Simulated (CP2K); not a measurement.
# A workflow on CH5GeO2S (SMILES C[S](=O)(=O)[GeH2])

We compute a structure relaxation (PM3), then the harmonic vibrations of CH5GeO2S. 

Program for the calculation: CP2K 2026.2.

1 further run of the same task is left out (set aside as unsound or not needed).

## Step 1: The structure to begin with

CH5GeO2S: 10 atoms, total charge 0, spin state doublet. SMILES: `C[S](=O)(=O)[GeH2]`. All atoms were displaced at random from a relaxed shape. The run starts from this shape.

Bond lengths: C1–S2 1.850 Å, S2–O3 1.409 Å, S2–O4 1.463 Å, S2–Ge5 2.421 Å, C1–H6 1.054 Å, C1–H7 1.129 Å, C1–H8 1.064 Å, Ge5–H9 1.580 Å, Ge5–H10 1.576 Å. Some angles: C1–S2–O3 105.6°, C1–S2–O4 106.8°, C1–S2–Ge5 115.8°, O3–S2–O4 118.7°, O3–S2–Ge5 90.7°, O4–S2–Ge5 118.3°, S2–C1–H6 107.3°, S2–C1–H7 105.2°, S2–C1–H8 105.7°, S2–Ge5–H9 89.0°.

## Step 2: A structure relaxation at PM3 (run 1)

File mol.inp:

```
&GLOBAL
  PROJECT mol
  RUN_TYPE GEO_OPT
  PRINT_LEVEL LOW
&END GLOBAL

&MOTION
  &GEO_OPT
    OPTIMIZER BFGS
    MAX_ITER 100
    MAX_FORCE 1.0E-04
    RMS_FORCE 6.7E-05
  &END GEO_OPT
  &PRINT
    &TRAJECTORY
      &EACH
        GEO_OPT 1
      &END EACH
    &END TRAJECTORY
    &FORCES ON
      &EACH
        GEO_OPT 1
      &END EACH
    &END FORCES
    &RESTART OFF
    &END RESTART
    &RESTART_HISTORY OFF
    &END RESTART_HISTORY
  &END PRINT
&END MOTION

&FORCE_EVAL
  METHOD Quickstep
  &DFT
    CHARGE 0
    MULTIPLICITY 2
    UKS T
    &QS
      METHOD PM3
      EPS_DEFAULT 1.0E-10
      &SE
        &COULOMB
          CUTOFF [angstrom] 50
          RC_RANGE [angstrom] 0
        &END COULOMB
        &EXCHANGE
          CUTOFF [angstrom] 50
          RC_RANGE [angstrom] 0
        &END EXCHANGE
      &END SE
    &END QS
    &POISSON
      PERIODIC NONE
      POISSON_SOLVER ANALYTIC
    &END POISSON
    &SCF
      SCF_GUESS ATOMIC
      EPS_SCF 1.0E-07
      MAX_SCF 100
      ADDED_MOS 2
      &DIAGONALIZATION
        ALGORITHM STANDARD
      &END DIAGONALIZATION
      &MIXING
        METHOD DIRECT_P_MIXING
        ALPHA 0.4
      &END MIXING
    &END SCF
    &PRINT
      &MOMENTS
        PERIODIC F
        REFERENCE COM
        MAX_MOMENT 1
      &END MOMENTS
      &MULLIKEN OFF
      &END MULLIKEN
      &HIRSHFELD OFF
      &END HIRSHFELD
    &END PRINT
  &END DFT
  &SUBSYS
    &CELL
      ABC [angstrom] 16 16.1 15.1
      PERIODIC NONE
    &END CELL
    &COORD
      UNIT bohr
      C     -2.0816694    -1.9675564     0.4962515
      S      0.7339621    -0.6036503    -1.0638818
      O      2.7264987    -0.8813985     0.6802201
      O      0.9514998    -1.8265053    -3.5339088
      Ge     1.1128862     3.9501569    -0.8585120
      H     -1.6652682    -3.8690234     0.9148637
      H     -2.3188527    -0.8527370     2.2998534
      H     -3.6231832    -1.5963461    -0.7408652
      H      0.2126943     3.8440393     1.9871113
      H      3.9987285     3.9547225    -0.1223522
    &END COORD
    &TOPOLOGY
      &CENTER_COORDINATES
      &END CENTER_COORDINATES
    &END TOPOLOGY
  &END SUBSYS
&END FORCE_EVAL
```

Launch:

```console
$ OMP_NUM_THREADS=1 cp2k.psmp -i mol.inp -o mol.out
```

What it wrote:

```text
CP2K| version string:                                       CP2K version 2026.2
 CP2K| Input file name                                                   mol.inp

 GLOBAL| Basis set file name                                           BASIS_SET
 GLOBAL| Potential file name                                           POTENTIAL
 GLOBAL| Coordinate file name                                      __STD_INPUT__
 GLOBAL| Method name                                                        CP2K
 GLOBAL| Project name                                                        mol
 GLOBAL| Run type                                                        GEO_OPT
 GLOBAL| FFT library                                                       FFTW3
 GLOBAL| Diagonalization library                                       ScaLAPACK
 GLOBAL| Global print level                                                  LOW
 GLOBAL| Total number of message passing processes                             1
 GLOBAL| Number of threads for this process                                    1
 GLOBAL| CPU model name                                                  UNKNOWN

 GENERATE|  Preliminary Number of Bonds generated:                             0
 GENERATE|  Achieved consistency in connectivity generation.

                                   2008 - 2015

 SEMIEMPIRICAL|                             Coulomb Integral cutoff/taper values
 SEMIEMPIRICAL| Cutoff [a.u.]                                             94.486
 SEMIEMPIRICAL| Taper  [a.u.]                                             94.486
 SEMIEMPIRICAL| Range  [a.u.]                                              0.000

 SEMIEMPIRICAL|                            Exchange Integral cutoff/taper values
 SEMIEMPIRICAL| Cutoff [a.u.]                                             94.486
 SEMIEMPIRICAL| Taper  [a.u.]                                             94.486
 SEMIEMPIRICAL| Range  [a.u.]                                              0.000

 TOTAL NUMBERS AND MAXIMUM NUMBERS

  Total number of            - Atomic kinds:                                   5
                             - Atoms:                                         10
                             - Shell sets:                                    15
                             - Shells:                                        15
                             - Primitive Cartesian functions:                 90
                             - Cartesian basis functions:                     25
                             - Spherical basis functions:                     25

  Maximum angular momentum of the orbital basis functions:                     1

 SCF PARAMETERS         Density guess:                                    ATOMIC
                        --------------------------------------------------------
                        max_scf:                                             100
                        max_scf_history:                                       0
                        max_diis:                                              4
                        --------------------------------------------------------
                        eps_scf:                                        1.00E-07
                        eps_scf_history:                                0.00E+00
                        eps_diis:                                       1.00E-01
                        eps_eigval:                                     1.00E-05
                        --------------------------------------------------------
                        level_shift [a.u.]:                             0.000000
                        added MOs                                         2    2
                        --------------------------------------------------------
                        Mixing method:                           DIRECT_P_MIXING
                        --------------------------------------------------------
                        No outer SCF

 BFGS| Use rational function optimization for step estimation:                NO
 BFGS| Use model Hessian for initial guess:                                  YES
 BFGS| Restart Hessian:                                                       NO
 BFGS| Trust radius:                                                       0.472

 *******************************************************************************
 ***                     STARTING GEOMETRY OPTIMIZATION                      ***
 ***                                   BFGS                                  ***
 *******************************************************************************

 Extrapolation method: initial_guess

 Spin 1

 Number of electrons:                                                         16
 Number of occupied orbitals:                                                 16
 Number of molecular orbitals:                                                18

 Spin 2

 Number of electrons:                                                         15
 Number of occupied orbitals:                                                 15
 Number of molecular orbitals:                                                17

 Number of orbital functions:                                                 25
 Number of independent orbital functions:                                     25

 SCF WAVEFUNCTION OPTIMIZATION

[... 63 lines left out ...]
 SE_DIPOLE| Dipole type                                             non-periodic
[... 88 lines left out ...]
 SE_DIPOLE| Dipole type                                             non-periodic
[... 27 lines left out ...]
 OPT| Convergence limit for maximum gradient                        0.0001000000
[... 67 lines left out ...]
 SE_DIPOLE| Moment [a.u.]           1.61032434      -0.33173768      -0.32326768
[... 27 lines left out ...]
 OPT| Maximum gradient is converged                                           NO
[... 70 lines left out ...]
 SE_DIPOLE| Moment [Debye]          4.19471634      -0.97711521      -1.00685248
[... 29 lines left out ...]
 OPT| Convergence limit for RMS gradient                            0.0000670000
[... 67 lines left out ...]
 SE_DIPOLE| Derivative [a.u.]       0.00000000       0.00000000       0.00000000
[... 29 lines left out ...]
 OPT| RMS gradient is converged                                               NO
[... 78 lines left out ...]
 OPT| Total energy [hartree]                                      -38.7447372367
[... 49 lines left out ...]
  Step     Update method      Time    Convergence         Total energy    Change
[... 56 lines left out ...]
 OPT| Convergence limit for maximum step size                       0.0030000000
[... 67 lines left out ...]
  *** SCF run converged in    25 steps ***
[... 32 lines left out ...]
 OPT| Maximum step size is converged                                          NO
[... 71 lines left out ...]
  Total energy [eV]:                                        -1054.38988988387632
[... 28 lines left out ...]
 OPT| Convergence limit for RMS step size                           0.0015000000
[... 72 lines left out ...]
  Heat of formation [kcal/mol]:                               -23.48577495800061
[... 26 lines left out ...]
 OPT| RMS step size is converged                                              NO
[... 76 lines left out ...]
 SE_DIPOLE| Dipole type                                             non-periodic
[... 27 lines left out ...]
 OPT| Convergence limit for maximum gradient                        0.0001000000
[... 76 lines left out ...]
 SE_DIPOLE| Moment [a.u.]           1.46667442      -0.59817463      -0.61773153
[... 27 lines left out ...]
 OPT| Maximum gradient is converged                                           NO
[... 69 lines left out ...]
 SE_DIPOLE| Moment [Debye]          3.67037528      -1.55197576      -1.62176857
[... 29 lines left out ...]
 OPT| Convergence limit for RMS gradient                            0.0000670000
[... 70 lines left out ...]
 SE_DIPOLE| Derivative [a.u.]       0.00000000       0.00000000       0.00000000
[... 29 lines left out ...]
 OPT| RMS gradient is converged                                               NO
[... 75 lines left out ...]
 OPT| Total energy [hartree]                                      -38.7496420889
[... 49 lines left out ...]
  Step     Update method      Time    Convergence         Total energy    Change
[... 54 lines left out ...]
 OPT| Convergence limit for maximum step size                       0.0030000000
[... 78 lines left out ...]
  *** SCF run converged in    36 steps ***
[... 32 lines left out ...]
 OPT| Maximum step size is converged                                          NO
[... 73 lines left out ...]
  Total energy [eV]:                                        -1054.43512066304334
[... 28 lines left out ...]
 OPT| Convergence limit for RMS step size                           0.0015000000
[... 68 lines left out ...]
  Heat of formation [kcal/mol]:                               -24.26298638919291
[... 26 lines left out ...]
 OPT| RMS step size is converged                                              NO
[... 67 lines left out ...]
 SE_DIPOLE| Dipole type                                             non-periodic
[... 27 lines left out ...]
 OPT| Convergence limit for maximum gradient                        0.0001000000
[... 65 lines left out ...]
 SE_DIPOLE| Moment [a.u.]           1.35899390      -0.59074302      -0.68223954
[... 27 lines left out ...]
 OPT| Maximum gradient is converged                                           NO
[... 66 lines left out ...]
 SE_DIPOLE| Moment [Debye]          3.44733473      -1.50537401      -1.73684223
[... 29 lines left out ...]
 OPT| Convergence limit for RMS gradient                            0.0000670000
[... 79 lines left out ...]
 SE_DIPOLE| Derivative [a.u.]       0.00000000       0.00000000       0.00000000
[... 29 lines left out ...]
 OPT| RMS gradient is converged                                              YES
[... 68 lines left out ...]
 OPT| Total energy [hartree]                                      -38.7498017622
[... 4 lines left out ...]
 OPT| Trust radius                                                  0.4724315332
 OPT| Decrease in energy                                                     YES
 OPT| Used time [s]                                                        0.052
 OPT|
 OPT| Maximum step size                                             0.0021696234
 OPT| Convergence limit for maximum step size                       0.0030000000
 OPT| Maximum step size is converged                                         YES
 OPT|
 OPT| RMS step size                                                 0.0008012900
 OPT| Convergence limit for RMS step size                           0.0015000000
 OPT| RMS step size is converged                                             YES
 OPT|
 OPT| Maximum gradient                                              0.0000965809
 OPT| Convergence limit for maximum gradient                        0.0001000000
 OPT| Maximum gradient is converged                                          YES
 OPT|
 OPT| RMS gradient                                                  0.0000431824
 OPT| Convergence limit for RMS gradient                            0.0000670000
 OPT| RMS gradient is converged                                              YES
 OPT| **************************************************************************
 OPT| Estimated peak process memory after this step [MiB]                    139

 *******************************************************************************
 ***                    GEOMETRY OPTIMIZATION COMPLETED                      ***
 *******************************************************************************

 write_final_structure: Optimization converged, writing XYZ file gladly:
  mol-FINAL-1_23.xyz

 write_final_structure: Optimization converged, writing CIF file gladly:
  mol-FINAL-1_23.cif

 write_final_structure: Done!

                    Reevaluating energy at the minimum

 Extrapolation method: ASPC

 Spin 1

 Number of electrons:                                                         16
 Number of occupied orbitals:                                                 16
 Number of molecular orbitals:                                                18

 Spin 2

 Number of electrons:                                                         15
 Number of occupied orbitals:                                                 15
 Number of molecular orbitals:                                                17

 Number of orbital functions:                                                 25
 Number of independent orbital functions:                                     25

 SCF WAVEFUNCTION OPTIMIZATION

  Step     Update method      Time    Convergence         Total energy    Change
  ------------------------------------------------------------------------------
     1 P_Mix/Diag. 0.40E+00    0.0     0.00011258       -38.7498012163 -3.87E+01
     2 P_Mix/Diag. 0.40E+00    0.0     0.00008979       -38.7498013615 -1.45E-07
     3 DIIS/Diag.  0.14E-04    0.0     0.00013429       -38.7498014751 -1.14E-07
     4 DIIS/Diag.  0.64E-05    0.0     0.00002115       -38.7498017562 -2.81E-07
     5 DIIS/Diag.  0.91E-05    0.0     0.00001403       -38.7498017508  5.48E-09
     6 DIIS/Diag.  0.76E-05    0.0     0.00006755       -38.7498017544 -3.66E-09
     7 DIIS/Diag.  0.98E-06    0.0     0.00000434       -38.7498017622 -7.74E-09
     8 DIIS/Diag.  0.69E-06    0.0     0.00000342       -38.7498017622 -4.60E-11
     9 DIIS/Diag.  0.42E-06    0.0     0.00000152       -38.7498017622 -1.96E-11
    10 DIIS/Diag.  0.29E-06    0.0     0.00000070       -38.7498017622 -5.75E-12
    11 DIIS/Diag.  0.23E-06    0.0     0.00000128       -38.7498017622 -1.83E-12
    12 DIIS/Diag.  0.12E-06    0.0     0.00000113       -38.7498017622 -2.54E-12
    13 DIIS/Diag.  0.20E-06    0.0     0.00000048       -38.7498017622  1.43E-12
    14 DIIS/Diag.  0.16E-06    0.0     0.00000027       -38.7498017622 -1.04E-12
    15 DIIS/Diag.  0.13E-06    0.0     0.00000018       -38.7498017622 -6.61E-13
    16 DIIS/Diag.  0.11E-06    0.0     0.00000007       -38.7498017622 -4.55E-13

  *** SCF run converged in    16 steps ***

  Core-core repulsion energy [eV]:                           2163.51673379803606
  Core Hamiltonian energy [eV]:                             -1681.51433778966884
  Two-electron integral energy [eV]:                        -3072.87625225158945
  Electronic energy [eV]:                                   -3217.95246391546334

  Total energy [eV]:                                        -1054.43573011742751

  Atomic reference energy [eV]:                              1053.38345646152266
  Heat of formation [kcal/mol]:                               -24.26600889683056

 SE_DIPOLE| Dipole type                                             non-periodic
 SE_DIPOLE| Moment [a.u.]           1.35472527      -0.59444284      -0.68432698
 SE_DIPOLE| Moment [Debye]          3.44336783      -1.51092286      -1.73938551
 SE_DIPOLE| Derivative [a.u.]       0.00000000       0.00000000       0.00000000

 ENERGY| Total FORCE_EVAL ( QS ) energy [hartree]            -38.749801762227257

 MEMORY| Estimated peak process memory [MiB]                                 139

 -------------------------------------------------------------------------------
 -                                                                             -
 -                                T I M I N G                                  -
 -                                                                             -
 -------------------------------------------------------------------------------
 SUBROUTINE                       CALLS  ASD         SELF TIME        TOTAL TIME
                                MAXIMUM       AVERAGE  MAXIMUM  AVERAGE  MAXIMUM
 CP2K                                 1  1.0    0.002    0.002    1.842    1.842
 cp_geo_opt                           1  2.0    0.000    0.000    1.835    1.835
 geoopt_bfgs                          1  3.0    0.005    0.005    1.835    1.835
 cp_eval_at                          25  4.0    0.003    0.003    1.812    1.812
 qs_forces                           24  5.0    0.002    0.002    1.761    1.761
 qs_energies                         25  6.0    0.001    0.001    1.747    1.747
 scf_env_do_scf                      25  7.0    0.001    0.001    1.669    1.669
 scf_env_do_scf_inner_loop          620  8.0    0.035    0.035    1.668    1.668
 qs_scf_new_mos                     620  9.0    0.008    0.008    1.207    1.207
 calculate_dm_sparse               1288 10.0    0.005    0.005    0.785    0.785
 cp_dbcsr_plus_fm_fm_t             1288 11.0    0.011    0.011    0.776    0.776
 dbcsr_multiply_generic            1288 12.0    0.035    0.035    0.590    0.590
 rebuild_ks_matrix                  644  9.9    0.001    0.001    0.368    0.368
 build_se_fock_matrix               644 10.9    0.007    0.007    0.367    0.367
 qs_ks_update_qs_env                620  9.0    0.002    0.002    0.358    0.358
 -------------------------------------------------------------------------------

 -------------------------------------------------------------------------------
```

Run time: 2.1 s. Hardware: 1 thread of Arm Neoverse V1, shared host.

The path in brief:

```
step  energy from the first frame kept (eV)  largest force (eV/Å)
   1                                 0.0000                1.7044
   2                                -0.2130                1.1757
   3                                -0.3541                0.8689
   4                                -0.4272                0.5810
   5                                -0.4751                0.8520
   6                                -0.5121                1.1575
   7                                -0.5327                0.9899
   8                                -0.5670                0.6105
   9                                -0.5791                0.3527
  10                                -0.5920                0.1773
  11                                -0.5977                0.1740
  12                                -0.6023                0.1527
  13                                -0.6063                0.1052
  14                                -0.6085                0.0657
  15                                -0.6097                0.0992
  16                                -0.6111                0.0965
  17                                -0.6123                0.0602
  18                                -0.6128                0.0214
  19                                -0.6128                0.0258
  20                                -0.6129                0.0264
  21                                -0.6129                0.0194
  22                                -0.6129                0.0103
  23                                -0.6129                0.0057
  24                                -0.6129                0.0057
```

After the run. Bond lengths: C1–S2 1.793 Å, S2–O3 1.486 Å, S2–O4 1.486 Å, S2–Ge5 2.436 Å, C1–H6 1.100 Å, C1–H7 1.099 Å, C1–H8 1.099 Å, Ge5–H9 1.452 Å, Ge5–H10 1.455 Å. Some angles: C1–S2–O3 109.5°, C1–S2–O4 109.2°, C1–S2–Ge5 98.2°, O3–S2–O4 116.0°, O3–S2–Ge5 111.2°, O4–S2–Ge5 111.3°, S2–C1–H6 112.1°, S2–C1–H7 112.8°, S2–C1–H8 112.4°, S2–Ge5–H9 116.0°.

[end of part 1 of 2]
